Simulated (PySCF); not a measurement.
# CH5Ga (SMILES [CH3][GaH2]) at MP2/ccECP-cc-pVTZ (core potential)

Aim: the vertical ionisation energy of CH5Ga at MP2/ccECP-cc-pVTZ (core potential), from 2 runs. 

Program for the calculation: PySCF 2.14.0.

**1. Starting point**

CH5Ga: 7 atoms, total charge 0, spin state singlet. As SMILES, `[CH3][GaH2]`. The shape is that of a PBE0-D4/def2-TZVP optimisation.

Bond lengths: C1–Ga2 1.966 Å, C1–H3 1.096 Å, C1–H4 1.090 Å, C1–H5 1.092 Å, Ga2–H6 1.575 Å, Ga2–H7 1.574 Å. Angles: C1–Ga2–H6 120.1°, C1–Ga2–H7 121.1°, Ga2–C1–H3 108.8°, Ga2–C1–H4 112.4°, Ga2–C1–H5 111.3°, H6–Ga2–H7 118.8°, H3–C1–H4 107.8°, H3–C1–H5 107.0°, H4–C1–H5 109.3°.

**2. The energy at MP2/ccECP-cc-pVTZ (core potential)**

calc.py

```python
from pyscf import gto, mp

mol = gto.M(
    atom=[
    ('C', (-0.632400, -0.456000, -0.459400)),
    ('Ga', (0.757000, 0.507000, 0.544700)),
    ('H', (-1.177800, 0.260300, -1.083600)),
    ('H', (-0.216500, -1.221000, -1.115900)),
    ('H', (-1.362100, -0.913700, 0.211700)),
    ('H', (0.374300, 1.328300, 1.832400)),
    ('H', (2.257500, 0.495000, 0.070100)),
],
    ecp='ccecp',
    verbose=3,
    basis='ccecp-cc-pvtz',
    max_memory=1860,
)

mf = mol.RHF()
mf.conv_tol = 1e-10
mf.kernel()
if not mf.converged:
    mf = mf.newton().run(mf.mo_coeff, mf.mo_occ)

pt = mp.MP2(mf).run()
etot = pt.e_tot
print('E(%s) = %.9f' % ('MP2', etot))
```

Started as:

```bash
$ OMP_NUM_THREADS=1 python calc.py
```

The program printed:

```text
converged SCF energy = -10.4173682567465
E(RMP2) = -10.688316114236  E_corr = -0.270947857489559
E(SCS-RMP2) = -10.7031889384473  E_corr = -0.285820681700796
E(MP2) = -10.688316114
```

Run time: 7.2 s. Hardware: 1 thread of Arm Neoverse V1, shared host; peak memory 0.42 GiB.

**3. The doublet cation**

run.py

```python
from pyscf import gto, mp

mol = gto.M(
    atom='''
C     -0.632400    -0.456000    -0.459400
Ga     0.757000     0.507000     0.544700
H     -1.177800     0.260300    -1.083600
H     -0.216500    -1.221000    -1.115900
H     -1.362100    -0.913700     0.211700
H      0.374300     1.328300     1.832400
H      2.257500     0.495000     0.070100
''',
    charge=1,
    basis='ccecp-cc-pvtz',
    spin=1,
    ecp={'C': 'ccecp', 'Ga': 'ccecp', 'H': 'ccecp'},
    max_memory=1860,
    verbose=3,
)

mf = mol.UHF()
mf.conv_tol = 1e-10
mf.kernel()
if not mf.converged:
    mf = mf.newton().run(mf.mo_coeff, mf.mo_occ)

pt = mp.MP2(mf).run()
e_tot = pt.e_tot
print('Final energy', e_tot)
```

Started as:

```bash
$ OMP_NUM_THREADS=1 python run.py
```

The program printed:

```text
converged SCF energy = -10.0690209009978  <S^2> = 0.7694406  2S+1 = 2.019347
E(UMP2) = -10.3002511210581  E_corr = -0.23123022006031
E(SCS-UMP2) = -10.3159692734787  E_corr = -0.246948372480901
Final energy -10.300251121058134
```

Wall time 13 s (1 thread of Arm Neoverse V1, shared host); peak memory 0.42 GiB.

**4. What came out**

At MP2/ccECP-cc-pVTZ (core potential):

| quantity | value |
| --- | --- |
| singlet CH5Ga: total energy | -10.68832 Eh |
| singlet CH5Ga: dipole moment (Hartree–Fock density) | 0.62 D |
| singlet CH5Ga: HOMO energy (Hartree–Fock orbitals) | -10.93 eV |
| singlet CH5Ga: LUMO energy (Hartree–Fock orbitals) | 0.99 eV |
| singlet CH5Ga: HOMO–LUMO gap (Hartree–Fock orbitals) | 11.92 eV |
| singlet CH5Ga: correlation energy | -270.9 mEh |
| doublet cation: total energy | -10.30025 Eh |
| doublet cation: HOMO energy (Hartree–Fock orbitals) (highest over α and β) | -16.80 eV |
| doublet cation: LUMO energy (Hartree–Fock orbitals) (lowest over α and β) | -8.20 eV |
| doublet cation: correlation energy | -231.2 mEh |
| doublet cation: ⟨S²⟩ of the reference determinant | 0.769 |
| vertical ionisation energy (to the doublet cation) | 10.560 eV |

In words: The vertical ionisation energy comes to 10.56 eV (244 kcal/mol). Mulliken charges (singlet CH5Ga) of the mean-field density run from -0.57 on C1 to +0.47 on Ga2.
